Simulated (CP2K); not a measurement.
# CH3FOSn (SMILES F[CH]1[O][SnH2]1) at IPEA1-xTB, part 2 of 2

CP2K 2026.2. The steps go on from the part before.

## Step 3: The distorted shape

Input file calc.inp:

```
&FORCE_EVAL
  METHOD QS
  &DFT
    CHARGE 0
    MULTIPLICITY 1
    &QS
      METHOD XTB
      EPS_DEFAULT 1.0E-10
      &XTB
        GFN_TYPE TBLITE
        &TBLITE
          METHOD IPEA1
        &END TBLITE
        CHECK_ATOMIC_CHARGES F
      &END XTB
    &END QS
    &POISSON
      PERIODIC NONE
      POISSON_SOLVER ANALYTIC
    &END POISSON
    &SCF
      SCF_GUESS ATOMIC
      EPS_SCF 1.0E-06
      MAX_SCF 150
      ADDED_MOS 2
      &DIAGONALIZATION
        ALGORITHM STANDARD
      &END DIAGONALIZATION
      &MIXING
        METHOD DIRECT_P_MIXING
        ALPHA 0.4
      &END MIXING
      &SMEAR ON
        METHOD FERMI_DIRAC
        ELECTRONIC_TEMPERATURE [K] 300
      &END SMEAR
    &END SCF
    &PRINT
      &MOMENTS
        PERIODIC F
        REFERENCE COM
        MAX_MOMENT 1
      &END MOMENTS
      &MO ON
        ENERGIES T
        OCCUPATION_NUMBERS T
        NDIGITS 6
        &EACH
          QS_SCF 0
        &END EACH
        ADD_LAST NUMERIC
      &END MO
      &HIRSHFELD OFF
      &END HIRSHFELD
    &END PRINT
  &END DFT
  &SUBSYS
    &CELL
      ABC [angstrom] 12.1 10.4 11.8
      PERIODIC NONE
    &END CELL
    &COORD
      SCALED T
      F    0.54200326   0.40856332   0.66130602
      C    0.59857822   0.46075774   0.55264712
      O    0.54989525   0.38529062   0.46974508
      Sn   0.48064872   0.55586601   0.45425195
      H    0.66939880   0.47434312   0.55293483
      H    0.33060120   0.53086043   0.48254771
      H    0.50499153   0.61470938   0.33869398
    &END COORD
  &END SUBSYS
  &PRINT
    &FORCES ON
    &END FORCES
  &END PRINT
&END FORCE_EVAL

&GLOBAL
  PROJECT calc
  RUN_TYPE ENERGY_FORCE
  PRINT_LEVEL MEDIUM
&END GLOBAL
```

Launch:

```sh
$ OMP_NUM_THREADS=1 cp2k.psmp calc.inp > calc.out
```

Output:

```text
CP2K| version string:                                       CP2K version 2026.2
 CP2K| Input file name                                                  calc.inp

 GLOBAL| Basis set file name                                           BASIS_SET
 GLOBAL| Potential file name                                           POTENTIAL
 GLOBAL| Coordinate file name                                      __STD_INPUT__
 GLOBAL| Method name                                                        CP2K
 GLOBAL| Project name                                                       calc
 GLOBAL| Run type                                                   ENERGY_FORCE
 GLOBAL| FFT library                                                       FFTW3
 GLOBAL| Diagonalization library                                       ScaLAPACK
 GLOBAL| Global print level                                               MEDIUM
 GLOBAL| Total number of message passing processes                             1
 GLOBAL| Number of threads for this process                                    1
 GLOBAL| CPU model name                                                  UNKNOWN

 CELL| Volume [angstrom^3]:                                          1484.912000
 CELL| Vector a [angstrom]:      12.100     0.000     0.000   |a| =    12.100000
 CELL| Vector b [angstrom]:       0.000    10.400     0.000   |b| =    10.400000
 CELL| Vector c [angstrom]:       0.000     0.000    11.800   |c| =    11.800000
 CELL| Angle (b,c), alpha [degree]:                                    90.000000
 CELL| Angle (a,c), beta  [degree]:                                    90.000000
 CELL| Angle (a,b), gamma [degree]:                                    90.000000
 CELL| Numerically orthorhombic:                                             YES
 CELL| Periodicity                                                          NONE

 GENERATE|  Preliminary Number of Bonds generated:                             0
 GENERATE|  Achieved consistency in connectivity generation.

                  #####   #####        #     #   #     #       #
                 #     # #     #      #    ##### #     #   # #####  ####
                 #     # #           #       #   ###   #       #   #    #
                 #     #  #####     #        #   #  #  #   #   #   ######
                 #   # #       #   #         #   #   # #   #   #   #
                 #    #  #     #  #          #   #  #  # # #   #    #   #
                  #### #  #####  #           #   ###   ##  #   #     ###

                                   IPEA1-xTB
                                 Version 0.0

 xTB| Parameter file                                             xTB1_parameters
 xTB| Basis expansion STO-NG                                                   6
 xTB| Basis expansion STO-NG for Hydrogen                                      4
 xTB| Repulsive pair potential accuracy                               0.1000E-09
 xTB| Repulsive enhancement factor                                      0.000000
 xTB| Halogen interaction potential                                            T
 xTB| Halogen interaction potential cutoff radius                         20.000
 xTB| Nonbonded interactions                                                   F
 xTB| vdW potential type:                                              DFTD3(BJ)
 xTB| D3 Dispersion: Parameter                                         dftd3.dat
 xTB| Huckel constants ks kp kd                        1.850     2.250     2.000
 xTB| Huckel constants ksp k2sh                                  2.080     2.850
 xTB| Mataga-Nishimoto exponent                                            2.000
 xTB| Repulsion potential exponent                                         1.500
 xTB| Coordination number scaling kcn(s) kcn(p) kc     0.006    -0.003    -0.005
 xTB| Electronegativity scaling                                           -0.007
 xTB| Halogen potential scaling kxr kx2                          1.300     0.440
 xTB| SCC mixer:                                                       AUTO
 xTB| tblite accuracy:                                                 1.000E+00
 xTB| tblite SCC mixer damping:                                            0.400
 xTB| tblite SCC mixer iterations:                                           250
 xTB| tblite SCC mixer memory:                                               250
 xTB| tblite SCC mixer solver:                                         GVD
 xTB| tblite SCC mixer omega0:                                         1.000E-02
 xTB| tblite SCC mixer min weight:                                     1.000E+00
 xTB| tblite SCC mixer max weight:                                     1.000E+05
 xTB| tblite SCC mixer weight factor:                                  1.000E-02

 ATOMIC KIND INFORMATION

  1. Atomic kind: F                                     Number of atoms:       1

     Orbital Basis Set                                                 F _STO-9G

       Number of orbital shell sets:                                           3
       Number of orbital shells:                                               3
       Number of primitive Cartesian functions:                               21
       Number of Cartesian basis functions:                                    5
       Number of spherical basis functions:                                    5
       Norm type:                                                              3

     AE Potential information for                                       Fluorine
       Gaussian exponent of the core charge distribution:               3.858025
       Electronic configuration (s p d ...):                       2   5   0   0

[... 133 lines left out ...]
  Step     Update method      Time    Convergence         Total energy    Change
[... 25 lines left out ...]
  *** SCF run converged in    23 steps ***

  Core Hamiltonian energy:                                    -16.70905312733566
  Repulsive potential energy:                                   0.17501662902725
  Electrostatic energy:                                         0.03543472232454
  Self-consistent dispersion energy:                            0.00000000000000
  Non-self consistent dispersion energy:                       -0.00163030044824
  Correction for halogen bonding:                               0.00000000000000
  Electronic entropic energy:                                  -0.00000000000000
  Fermi energy:                                                -0.31142257590028

  Total energy:                                               -16.50023207643211
  Total energy (extrapolated to T->0):                        -16.50023207643211

 MULLIKEN POPULATION ANALYSIS

  # Atom   Element   Kind        Atomic population                    Net charge
       1     F          1                 7.229839                     -0.229839
       2     C          2                 3.829442                      0.170558
       3     O          3                 6.292922                     -0.292922
       4     Sn         4                 3.860900                      0.139100
       5     H          5                 0.903676                      0.096324
       6     H          5                 0.963962                      0.036038
       7     H          5                 0.919259                      0.080741
 # Total charge                          24.000000                      0.000000

 TB_DIPOLE| Dipole type                                             non-periodic
 TB_DIPOLE| Ref. Point [Bohr]      11.49898697      10.14208417      10.83953303
 TB_DIPOLE| Moment [a.u.]           0.01069170       1.24988188      -0.76150827
 TB_DIPOLE| Moment [Debye]          0.02717559       3.17688257      -1.93556078
 TB_DIPOLE| Derivative [a.u.]       0.00000000       0.00000000       0.00000000

 MO| EIGENVALUES AND OCCUPATION NUMBERS
 MO|
 MO|  Index      Eigenvalue [a.u.]        Eigenvalue [eV]             Occupation
 MO|      1              -1.050876             -28.595779               2.000000
 MO|      2              -0.968439             -26.352568               2.000000
 MO|      3              -0.886021             -24.109871               2.000000
[... 26 lines of this table left out ...]
 MO|     30              15.685700             426.829606               0.000000
 MO| Sum:                                                              24.000000
 MO| E(Fermi):           -0.311423 a.u.         -8.474239 eV
 MO| Band gap:            0.144954 a.u.          3.944405 eV

 ENERGY| Total FORCE_EVAL ( QS ) energy [hartree]            -16.500232076432113

 FORCES| Atomic forces [hartree/bohr]
 FORCES|   Atom     x               y               z               |f|
 FORCES|      1  4.50578009E-02  3.36106884E-02 -3.78821994E-02   6.77860224E-02
 FORCES|      2 -4.19239342E-01 -9.95024908E-02  1.37190376E-02   4.31103912E-01
 FORCES|      3  4.36379775E-02 -2.98531235E-02 -3.03576861E-03   5.29593991E-02
[... 4 lines of this table left out ...]
 FORCES| Sum    -4.59701721E-16  1.21430643E-17 -4.85722573E-17
 FORCES| Total atomic force                                       4.62420145E-16

 MEMORY| Estimated peak process memory [MiB]                                 143

 -------------------------------------------------------------------------------
 ----                             MULTIGRID INFO                            ----
 -------------------------------------------------------------------------------
 total grid count     :          8190              cutoff [a.u.]            1.00

 -------------------------------------------------------------------------------
 -                                                                             -
 -                                T I M I N G                                  -
 -                                                                             -
 -------------------------------------------------------------------------------
 SUBROUTINE                       CALLS  ASD         SELF TIME        TOTAL TIME
                                MAXIMUM       AVERAGE  MAXIMUM  AVERAGE  MAXIMUM
 CP2K                                 1  1.0    0.002    0.002    0.039    0.039
 qs_forces                            1  2.0    0.000    0.000    0.030    0.030
 qs_energies                          1  3.0    0.000    0.000    0.027    0.027
 scf_env_do_scf                       1  4.0    0.000    0.000    0.024    0.024
 scf_env_do_scf_inner_loop           23  5.0    0.001    0.001    0.024    0.024
 qs_scf_new_mos                      23  6.0    0.000    0.000    0.020    0.020
 cp_dbcsr_plus_fm_fm_t               25  7.9    0.000    0.000    0.011    0.011
 calculate_dm_sparse                 24  7.0    0.000    0.000    0.011    0.011
 dbcsr_multiply_generic              25  8.9    0.001    0.001    0.008    0.008
 qs_init_subsys                       1  2.0    0.001    0.001    0.005    0.005
 make_m2s                            50  9.9    0.000    0.000    0.004    0.004
 copy_dbcsr_to_fm                    47  7.4    0.000    0.000    0.004    0.004
 eigensolver                         24  7.0    0.001    0.001    0.004    0.004
 qs_diis_b_step                      22  7.0    0.000    0.000    0.003    0.003
 dbcsr_complete_redistribute         97  9.2    0.002    0.002    0.003    0.003
 -------------------------------------------------------------------------------

 -------------------------------------------------------------------------------
```

It took 0.24 s on 1 thread of Arm Neoverse V2, shared host.

## Step 4: Summary of results

This closing draws on all 2 parts.

At IPEA1-xTB:

```
                                                  quantity         value
                                 first shape: total energy  -16.58280 Eh
    first shape: dipole moment (from atomic charges alone)        3.08 D
                                  first shape: HOMO energy     -11.27 eV
                                  first shape: LUMO energy      -7.48 eV
                                first shape: HOMO–LUMO gap       3.80 eV
                     first shape: largest force on an atom    4.841 eV/Å
                             distorted shape: total energy  -16.50023 Eh
distorted shape: dipole moment (from atomic charges alone)        3.72 D
                              distorted shape: HOMO energy     -11.52 eV
                              distorted shape: LUMO energy      -7.58 eV
                            distorted shape: HOMO–LUMO gap       3.94 eV
                 distorted shape: largest force on an atom   22.168 eV/Å
                    energy change with the atoms displaced      2.247 eV
```

What this shows: With the atoms displaced the energy rises by 2.25 eV (217 kJ/mol). The first shape isn't relaxed at this level, so the change isn't measured from a minimum. The largest force (first shape) is 4.84 eV/Å: the shape isn't a stationary point for this species at this level. The dipole (first shape) comes from point charges on the atoms alone, without atomic dipoles, so it is partial. The dipole (distorted shape) comes from point charges on the atoms alone, without atomic dipoles, so it is partial.
